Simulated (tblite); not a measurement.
# Os(C6H6)Cl2(PH3) (C6H9Cl2OsP): a path driven as spin, and NMR exchange

Programs: PySCF 2.14.0 with density-fitted response routines of our own, and tblite 0.8.0. All values are computed, except where a source is named. Atoms count from 0 throughout.

### 1 The starting structure

19 atoms, charge 0, multiplicity 1; geometry from: force field or distance geometry start.

Bonds of the start (Å): C1–C2 1.44, C1–C6 1.40, C1–H7 1.08, C2–C3 1.41, C2–H8 1.08, C3–C4 1.41, C3–H9 1.08, C4–C5 1.40, C4–H10 1.08, C5–C6 1.41, C5–H11 1.08, C6–H12 1.09, Os0–C1 2.23, Os0–C2 2.24, Os0–C3 2.22, Os0–C4 2.26, Os0–C5 2.25, Os0–C6 2.23, Os0–Cl13 2.40, Os0–Cl14 2.40, Os0–P15 2.35, P15–H16 1.37, P15–H17 1.39, P15–H18 1.38.

### 2 GFN2-xTB relaxation, start minimum

What the job is given:

```
{"job": {"xc": "GFN2-xTB", "basis": "xTB", "kind": "relax"}, "charge": 0, "multiplicity": 1}
Os     0.021300     0.242000    -0.501600
C     -0.744300    -0.619000     1.408200
C      0.640800    -0.974800     1.279500
C      1.585700     0.044700     1.060900
C      1.193500     1.400900     1.038900
C     -0.159900     1.741300     1.171000
C     -1.128500     0.727300     1.351400
H     -1.472600    -1.390200     1.608300
H      0.947400    -2.010100     1.358900
H      2.629900    -0.224500     0.970200
H      1.941500     2.174300     0.911000
H     -0.465000     2.778600     1.157600
H     -2.178000     0.994500     1.483900
Cl     1.640400     0.282900    -2.273500
Cl    -1.581900     1.348100    -1.909500
P     -0.595800    -1.315100    -2.150700
H     -0.668000    -0.799900    -3.415600
H     -1.815000    -1.980000    -2.138700
H      0.198800    -2.411600    -2.417800
```

The run is started by

```bash
$ OMP_NUM_THREADS=1 python ens_run.py task.json out
```

The driver reads the study from task.json and runs its stages one after another.

Q: Estimate the wall time of this first job on 1 thread of Arm Neoverse N1, shared host.

About 2.5 s.
